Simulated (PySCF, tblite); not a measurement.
# C6H15BO2: geometry, infrared bands and NMR shifts

What infrared bands and NMR shifts should C6H15BO2 (`C[BH2-][O+](C)CC(=O)CC`) show?

Computed with tblite 0.8.0 and PySCF 2.14.0, with density-fitted response routines of our own, on a single molecule in the gas phase. Atoms count from 0, in the outputs and in this text.

## 1. The starting structure

24 atoms, charge 0, multiplicity 1; geometry from: force field or distance geometry start.

Bonds of the start (Å): C0–B1 1.61, B1–O2 1.46, O2–C3 1.35, O2–C4 1.35, C4–C5 1.47, C5–O6 1.20, C5–C7 1.52, C7–C8 1.50, C0–H9 1.11, C0–H10 1.11, C0–H11 1.12, B1–H12 1.20, B1–H13 1.17, C3–H14 1.12, C3–H15 1.10, C3–H16 1.12, C4–H17 1.12, C4–H18 1.13, C7–H19 1.10, C7–H20 1.11, C8–H21 1.12, C8–H22 1.12, C8–H23 1.13.

## 2. Relaxing the molecule with GFN2-xTB

What the job is given:

```
{"job": {"kind": "relax", "xc": "GFN2-xTB", "basis": "xTB"}, "charge": 0, "multiplicity": 1}
C     -3.001200     0.379100     1.125000
B     -2.307200     0.561600    -0.311600
O     -1.092300    -0.253300    -0.324500
C     -0.994000    -1.180500    -1.306000
C     -0.010200     0.549100    -0.228700
C      1.174800    -0.214600     0.171600
O      1.242800    -1.377000     0.467900
C      2.488500     0.556000     0.235100
C      3.530500    -0.436300     0.668800
H     -3.903000     1.025500     1.124200
H     -2.340800     0.707300     1.952900
H     -3.281200    -0.697400     1.214900
H     -1.956200     1.712100    -0.349600
H     -3.076700     0.352100    -1.170700
H     -0.859200    -0.638100    -2.278000
H     -0.117300    -1.839900    -1.210600
H     -1.906200    -1.823300    -1.386500
H     -0.191100     1.384700     0.487500
H      0.231400     1.090700    -1.185100
H      2.392400     1.440600     0.877800
H      2.649900     0.862500    -0.819700
H      3.065800    -1.222100     1.313200
H      4.384400     0.060900     1.200200
H      3.864400    -0.979800    -0.260600
```

Started as:

```
> OMP_NUM_THREADS=1 python probes_run.py task.json out
```

One launch serves the whole session: the jobs run in the order shown.

Log:

```text
step      E/eV     max force
  0    -810.51152    3.172
  1    -810.98781    1.785
  2    -811.18952    0.767
  3    -811.28317    0.961
  4    -811.35405    0.946
  5    -811.41365    0.568
  6    -811.47917    0.610
  7    -811.52191    0.434
  8    -811.55355    0.355
  9    -811.57968    0.374
 10    -811.60476    0.395
 11    -811.62452    0.327
 12    -811.63802    0.274
 13    -811.64844    0.258
 14    -811.65670    0.202
 15    -811.66359    0.229
 16    -811.66955    0.166
 17    -811.67418    0.111
 18    -811.67763    0.108
 19    -811.68044    0.129
 20    -811.68287    0.114
 21    -811.68490    0.087
 22    -811.68663    0.088
 23    -811.68828    0.093
 24    -811.68989    0.076
 25    -811.69138    0.068
 26    -811.69285    0.075
 27    -811.69451    0.095
 28    -811.69633    0.110
 29    -811.69793    0.085
 30    -811.69909    0.070
 31    -811.70010    0.072
 32    -811.70129    0.098
 33    -811.70280    0.099
 34    -811.70450    0.087
 35    -811.70618    0.095
 36    -811.70773    0.097
 37    -811.70916    0.100
 38    -811.71059    0.107
 39    -811.71220    0.113
 40    -811.71403    0.101
 41    -811.71583    0.080
 42    -811.71721    0.069
 43    -811.71814    0.054
 44    -811.71888    0.057
 45    -811.71958    0.057
 46    -811.72024    0.056
 47    -811.72079    0.046
 48    -811.72130    0.050
 49    -811.72183    0.065
 50    -811.72250    0.059
 51    -811.72331    0.052
 52    -811.72369    0.039
 53    -811.72401    0.037
 54    -811.72437    0.039
 55    -811.72468    0.035
 56    -811.72495    0.031
 57    -811.72524    0.040
 58    -811.72563    0.052
 59    -811.72613    0.066
 60    -811.72670    0.062
 61    -811.72723    0.043
 62    -811.72772    0.051
 63    -811.72819    0.053
 64    -811.72863    0.057
 65    -811.72903    0.065
 66    -811.72937    0.059
 67    -811.72968    0.046
 68    -811.72995    0.036
 69    -811.73022    0.034
 70    -811.73050    0.049
 71    -811.73085    0.055
 72    -811.73126    0.059
 73    -811.73164    0.056
 74    -811.73202    0.050
 75    -811.73243    0.051
 76    -811.73310    0.064
 77    -811.73366    0.057
 78    -811.73437    0.054
 79    -811.73498    0.053
 80    -811.73577    0.077
 81    -811.73684    0.082
 82    -811.73850    0.102
 83    -811.74039    0.119
 84    -811.74211    0.245
 85    -811.74426    0.127
 86    -811.74784    0.185
 87    -811.75108    0.181
 88    -811.75463    0.201
 89    -811.75703    0.148
 90    -811.75956    0.084
 91    -811.76112    0.069
 92    -811.76319    0.078
 93    -811.76481    0.081
 94    -811.76643    0.085
 95    -811.76765    0.070
 96    -811.76852    0.053
 97    -811.76908    0.056
 98    -811.76951    0.070
 99    -811.76994    0.056
100    -811.77050    0.040
101    -811.77088    0.034
102    -811.77117    0.030
103    -811.77141    0.035
104    -811.77173    0.042
105    -811.77219    0.049
106    -811.77277    0.053
107    -811.77331    0.045
108    -811.77375    0.041
109    -811.77412    0.042
110    -811.77456    0.044
111    -811.77506    0.045
112    -811.77556    0.049
113    -811.77601    0.053
114    -811.77654    0.054
115    -811.77731    0.085
116    -811.77837    0.089
117    -811.77943    0.076
118    -811.78059    0.089
119    -811.78152    0.068
120    -811.78259    0.069
121    -811.78333    0.074
122    -811.78437    0.071
123    -811.78506    0.066
124    -811.78583    0.052
125    -811.78626    0.061
126    -811.78638    0.056
127    -811.78674    0.045
128    -811.78695    0.037
129    -811.78732    0.042
130    -811.78757    0.037
131    -811.78781    0.031
132    -811.78798    0.032
133    -811.78813    0.026
134    -811.78828    0.024
135    -811.78839    0.025
136    -811.78846    0.017
137    -811.78851    0.014
138    -811.78858    0.012
139    -811.78865    0.021
140    -811.78874    0.022
141    -811.78882    0.019
142    -811.78892    0.019
143    -811.78904    0.020
144    -811.78917    0.028
145    -811.78929    0.027
146    -811.78939    0.016
147    -811.78947    0.016
148    -811.78954    0.017
149    -811.78960    0.020
150    -811.78966    0.015
151    -811.78972    0.013
152    -811.78977    0.013
153    -811.78981    0.014
154    -811.78985    0.012
155    -811.78990    0.012
156    -811.78993    0.011
157    -811.78996    0.009
```

Step by step: (not every step is listed)

```
step  energy from step 0 (eV)  largest force (eV/Å)
   0                   0.0000                3.1717
   1                  -0.4763                1.7855
   2                  -0.6780                0.7667
   3                  -0.7717                0.9605
   4                  -0.8425                0.9458
   5                  -0.9021                0.5677
   6                  -0.9676                0.6101
   7                  -1.0104                0.4335
   8                  -1.0420                0.3545
  22                  -1.1751                0.0878
  36                  -1.1962                0.0973
  50                  -1.2110                0.0594
  64                  -1.2171                0.0575
  78                  -1.2228                0.0543
  92                  -1.2517                0.0779
 106                  -1.2613                0.0528
 120                  -1.2711                0.0691
 134                  -1.2768                0.0244
 148                  -1.2780                0.0166
 152                  -1.2782                0.0128
 153                  -1.2783                0.0136
 154                  -1.2783                0.0118
 155                  -1.2784                0.0119
 156                  -1.2784                0.0107
 157                  -1.2784                0.0086
```

Distances of close pairs at the start and the end, largest changes first:

```
  bond  before (Å)  after (Å)  change (Å)
 B1–O2       1.463      1.691      +0.228
 O2–C3       1.354      1.419      +0.065
 O2–C4       1.351      1.414      +0.063
 C4–C5       1.466      1.524      +0.059
C8–H23       1.127      1.087      -0.041
C8–H22       1.122      1.086      -0.036
C3–H16       1.119      1.087      -0.032
C8–H21       1.117      1.087      -0.031
```

The final coordinates are the input of the step that follows.

## 3. Vibrational analysis with GFN2-xTB

What the job is given:

```
{"job": {"kind": "ir", "xc": "GFN2-xTB", "basis": "xTB"}, "charge": 0, "multiplicity": 1}
C     -2.766444     0.785534     1.207610
B     -2.601958     0.397968    -0.352792
O     -1.162285    -0.480045    -0.479637
C     -1.030848    -1.071015    -1.762541
C     -0.052879     0.323140    -0.128079
C      1.232961    -0.460567     0.108398
O      1.293130    -1.659234     0.044891
C      2.418972     0.422917     0.430279
C      3.649673    -0.392666     0.805053
H     -3.802106     1.055510     1.403517
H     -2.165993     1.636620     1.533409
H     -2.535505    -0.054597     1.861610
H     -2.447657     1.325081    -1.090367
H     -3.412395    -0.384174    -0.725069
H     -0.971096    -0.304842    -2.542715
H     -0.148069    -1.710508    -1.791064
H     -1.922176    -1.672175    -1.922414
H     -0.330448     0.817279     0.806532
H      0.118641     1.103527    -0.884156
H      2.142846     1.100199     1.240982
H      2.626540     1.038577    -0.448911
H      3.445826    -0.996048     1.685447
H      4.490749     0.262373     1.014327
H      3.918785    -1.063090    -0.006752
```

Log:

```text
mode    cm-1     km/mol
  1     -21.1      1.17
  2      43.4      0.53
  3      60.5      8.19
  4      88.3      6.45
  5     130.8      5.26
  6     169.9      2.82
  7     177.3      0.17
  8     198.5      1.28
  9     220.9      1.70
 10     261.9     14.60
 11     313.8      1.76
 12     319.4      1.48
 13     357.0      2.25
 14     400.0     11.84
 15     465.2      1.87
 16     504.1     45.02
 17     667.0     42.46
 18     698.2      1.77
 19     759.6      9.36
 20     831.7     34.12
 21     865.5     11.98
 22     896.7     34.64
 23     919.8     22.83
 24     935.0      6.36
 25     944.6    108.45
 26    1021.7     60.95
 27    1046.6      4.94
 28    1058.9     16.92
 29    1059.5     17.65
 30    1091.1    182.60
 31    1107.6     35.10
 32    1118.5     22.94
 33    1132.7      4.29
 34    1157.7     25.19
 35    1215.8      1.78
 36    1234.7     82.62
 37    1239.7      3.58
 38    1293.0     33.24
 39    1311.3     25.21
 40    1398.9      8.52
 41    1401.4      6.37
 42    1405.1      7.96
 43    1411.0      8.50
 44    1437.7     12.74
 45    1453.6      5.16
 46    1466.7     13.42
 47    1486.4      4.44
 48    1496.0      5.11
 49    1527.6      2.02
 50    1544.9      0.75
 51    1782.5    274.68
 52    2415.7    236.68
 53    2501.0    203.02
 54    2876.9     22.34
 55    2944.2     31.60
 56    2960.2     16.60
 57    2970.2     81.69
 58    2976.3     57.96
 59    2983.7      6.93
 60    3006.2     70.10
 61    3008.1      9.63
 62    3032.7     42.67
 63    3051.2     29.98
 64    3052.9     22.45
 65    3053.2      4.02
 66    3058.6     15.00
```

The strongest bands and the atoms that carry them (share of the mass-weighted mode):

```
cm⁻¹  km/mol                                atoms
 945   108.5  C4 20 %, O2 19 %, C3 17 %, H16 11 %
1091   182.6          H13 34 %, H12 33 %, B1 13 %
1235    82.6          H12 41 %, H13 40 %, B1 12 %
1782   274.7                     C5 61 %, O6 37 %
2416   236.7                             H12 92 %
2501   203.0                             H13 92 %
2970    81.7                   H17 49 %, H10 38 %
3006    70.1                             H11 88 %
```

## 4. NMR shieldings: PBE0/pcSseg-1

The job, as its differences from that of step 3:

```diff
@@ -1,2 +1,2 @@
-{"job": {"kind": "ir", "xc": "GFN2-xTB", "basis": "xTB"}, "charge": 0, "multiplicity": 1}
+{"job": {"kind": "nmr", "xc": "PBE0", "basis": "pcSseg-1"}, "charge": 0, "multiplicity": 1}
 C     -2.766444     0.785534     1.207610
```

Method: GIAO PBE0/pcSseg-1 NMR shielding, non-relativistic, gas phase.

Log:

```text
coarse grid: 19080 points
cycle   1  E = -412.1421450458  dE =  9.777e-01  |g| = 9.058e-01  |ddm| = 4.092e+00
cycle   2  E = -411.7102764413  dE =  4.319e-01  |g| = 1.750e+00  |ddm| = 2.544e+00
cycle   3  E = -412.3093676935  dE = -5.991e-01  |g| = 2.184e-01  |ddm| = 1.954e+00
cycle   4  E = -412.3195628513  dE = -1.020e-02  |g| = 7.167e-02  |ddm| = 2.323e-01
cycle   5  E = -412.3206522888  dE = -1.089e-03  |g| = 1.641e-02  |ddm| = 6.455e-02
cycle   6  E = -412.3206987841  dE = -4.650e-05  |g| = 7.030e-03  |ddm| = 1.365e-02
cycle   7  E = -412.3207067900  dE = -8.006e-06  |g| = 1.506e-03  |ddm| = 5.040e-03
final grid: 181456 points
cycle   8  E = -412.3963746114  dE = -4.092e-05  |g| = 1.802e-02  |ddm| = 3.629e-02
cycle   9  E = -412.3962635684  dE =  1.110e-04  |g| = 3.067e-02  |ddm| = 3.244e-02
cycle  10  E = -412.3964339125  dE = -1.703e-04  |g| = 4.074e-03  |ddm| = 2.290e-02
cycle  11  E = -412.3964372158  dE = -3.303e-06  |g| = 5.087e-04  |ddm| = 3.291e-03
cycle  12  E = -412.3964372589  dE = -4.312e-08  |g| = 2.090e-04  |ddm| = 5.658e-04
cycle  13  E = -412.3964372674  dE = -8.538e-09  |g| = 3.467e-05  |ddm| = 2.044e-04
cycle  14  E = -412.3964372677  dE = -2.791e-10  |g| = 9.483e-06  |ddm| = 3.758e-05
converged SCF energy = -412.3964372677

GIAO shielding tensors (ppm)
atom      isotropic    diamagn.    paramagn.     s11        s22        s33       span
  0 C      183.910     252.060     -68.150    172.005    186.634    193.089     21.084
  1 B       91.267     185.811     -94.544     56.164     77.897    139.741     83.577
  2 O      306.111     400.033     -93.922    279.866    308.493    329.973     50.107
  3 C      122.055     247.839    -125.784     86.332     94.006    185.828     99.497
  4 C      106.098     256.285    -150.187     73.893     88.683    155.717     81.824
  5 C      -23.906     253.615    -277.520   -111.807    -52.526     92.615    204.422
  6 O     -317.821     402.005    -719.826   -934.436   -418.435    399.408   1333.844
  7 C      151.877     255.402    -103.525    130.425    144.634    180.572     50.148
  8 C      178.519     242.080     -63.561    175.107    176.315    184.135      9.028
  9 H       31.574      28.807       2.767     27.237     28.310     39.174     11.938
 10 H       31.658      32.903      -1.245     27.600     30.874     36.500      8.900
 11 H       31.781      32.787      -1.006     28.107     30.443     36.794      8.687
 12 H       28.498      31.163      -2.664     24.402     28.153     32.941      8.539
 13 H       28.268      31.580      -3.312     24.104     28.153     32.548      8.444
 14 H       28.683      30.656      -1.973     25.580     26.195     34.273      8.693
 15 H       27.324      31.787      -4.463     21.953     27.531     32.489     10.536
 16 H       27.630      29.993      -2.363     23.790     25.423     33.676      9.886
 17 H       26.760      35.590      -8.830     20.679     27.782     31.818     11.139
 18 H       27.973      35.186      -7.213     24.718     26.383     32.816      8.098
 19 H       29.402      32.825      -3.423     24.662     30.286     33.259      8.596
 20 H       29.568      32.161      -2.593     24.946     30.369     33.390      8.444
 21 H       30.567      28.055       2.513     26.369     28.384     36.949     10.580
 22 H       30.786      25.293       5.493     25.985     28.366     38.007     12.021
 23 H       30.307      27.802       2.505     25.912     28.473     36.536     10.624
```

Wall time 96 s (1 thread of Arm Neoverse N1, shared host); peak memory 1.1 GiB.

Shifts follow as δ = σ(reference) − σ, with reference shieldings (ppm) from runs at the same level and on the same kind of geometry: ¹H TMS 31.72, ¹³C TMS 186.9, ¹⁷O H2O 336.1, ¹¹B BF3·OEt2 100.1. The references are single molecules in the gas phase, so shifts against H2O, NH3, PH3, H3PO4 or CFCl3 are not on the usual liquid scales and can be off by tens of ppm. Atoms listed in one row are averaged.

```
        atoms                                          environment  σ (ppm)  δ (ppm)  δ scaled to CDCl3
           C5                               ketone carbonyl carbon    -23.9    210.8              203.9
           C4                 sp3 CH2 bonded to O, α to a carbonyl    106.1     80.8               77.0
           C3                            methyl carbon bonded to O    122.1     64.9               61.4
           C7                              sp3 CH2 α to a carbonyl    151.9     35.0               32.3
           C8                                        methyl carbon    178.5      8.4                6.3
           C0                            methyl carbon bonded to B    183.9      3.0                1.0
     H17, H18  hydrogen on an sp3 CH2 bonded to O, α to a carbonyl    27.37     4.35               4.21
H14, H15, H16              hydrogen on a methyl carbon bonded to O    27.88     3.84               3.72
     H12, H13                   hydrogen on a boron bonded to C, O    28.38     3.33                  –
     H19, H20               hydrogen on an sp3 CH2 α to a carbonyl    29.49     2.23               2.21
H21, H22, H23                          hydrogen on a methyl carbon    30.55     1.16               1.20
 H9, H10, H11              hydrogen on a methyl carbon bonded to B    31.67     0.05               0.15
           B1                            boron bonded to C, O, 2 H     91.3      8.8                  –
           O6                                        ketone oxygen   -317.8    653.9                  –
           O2                       donor oxygen of a Lewis adduct    306.1     30.0                  –
```

The scaled column applies a straight-line fit of computed shieldings to shifts measured in CDCl3 (root-mean-square error 0.16 ppm for H, 1.9 ppm for C).

Charges from the same density, by scheme (e):

```
atoms  Mulliken    IAO  Hirshfeld  ESP fit
   C0     -0.54  -0.56      -0.21    -0.46
   B1      0.18  -0.12       0.00     0.35
   O2     -0.53  -0.17       0.02     0.08
   C3     -0.04  -0.21      -0.02    -0.51
   C4      0.06  -0.11       0.02    -0.54
   C5      0.17   0.38       0.18     0.71
   O6     -0.35  -0.40      -0.20    -0.49
   C7     -0.32  -0.32      -0.07    -0.06
   C8     -0.24  -0.42      -0.12    -0.29
```

Mayer bond orders: C0–B1 0.99, B1–O2 0.40, O2–C3 0.84, O2–C4 0.84, C4–C5 0.95, C5–O6 2.04, C5–C7 0.95, C7–C8 1.07.

## 5. Outcome

| quantity | value |
| --- | --- |
| strongest single infrared mode (GFN2-xTB) | 1782 cm⁻¹, 275 km/mol |
| zero-point energy (GFN2-xTB) | 127.3 kcal/mol |
| ¹³C shifts against TMS (PBE0/pcSseg-1) | 210.8, 80.8, 64.9, 35.0, 8.4, 3.0 ppm |
| ¹H shifts against TMS (PBE0/pcSseg-1, means over atoms taken as alike) | 4.35, 3.84, 3.33, 2.23, 1.16, 0.05 ppm |
| ¹¹B shifts against BF3·OEt2 (PBE0/pcSseg-1) | 8.8 ppm |
| ¹⁷O shifts against H2O (PBE0/pcSseg-1) | 653.9, 30.0 ppm |

In words: Over 157 steps the energy fell by 1.278 eV; of the close pairs, B1–O2 changed most, 1.463 to 1.691 Å. The lowest mode is imaginary (21i cm⁻¹), so the xTB geometry is not a minimum. The strongest single mode, at 1782 cm⁻¹, moves mainly C5 and O6. Unscaled tight-binding wavenumbers are off by several per cent, some by more. Its intensities can rank the bands wrongly. C5 (ketone carbonyl carbon) lies farthest downfield among carbon, at 210.8 ppm; low-lying n→π* states of the double bond to the heteroatom give a large paramagnetic term (-278 ppm). H17, H18 (mean) (hydrogen on an sp3 CH2 bonded to O, α to a carbonyl) lies farthest downfield among hydrogen, at 4.35 ppm; its carbon carries O, which withdraws density. At PBE0/pcSseg-1: The widest tensor belongs to O6: span 1334 ppm, with a paramagnetic part of -720 ppm.
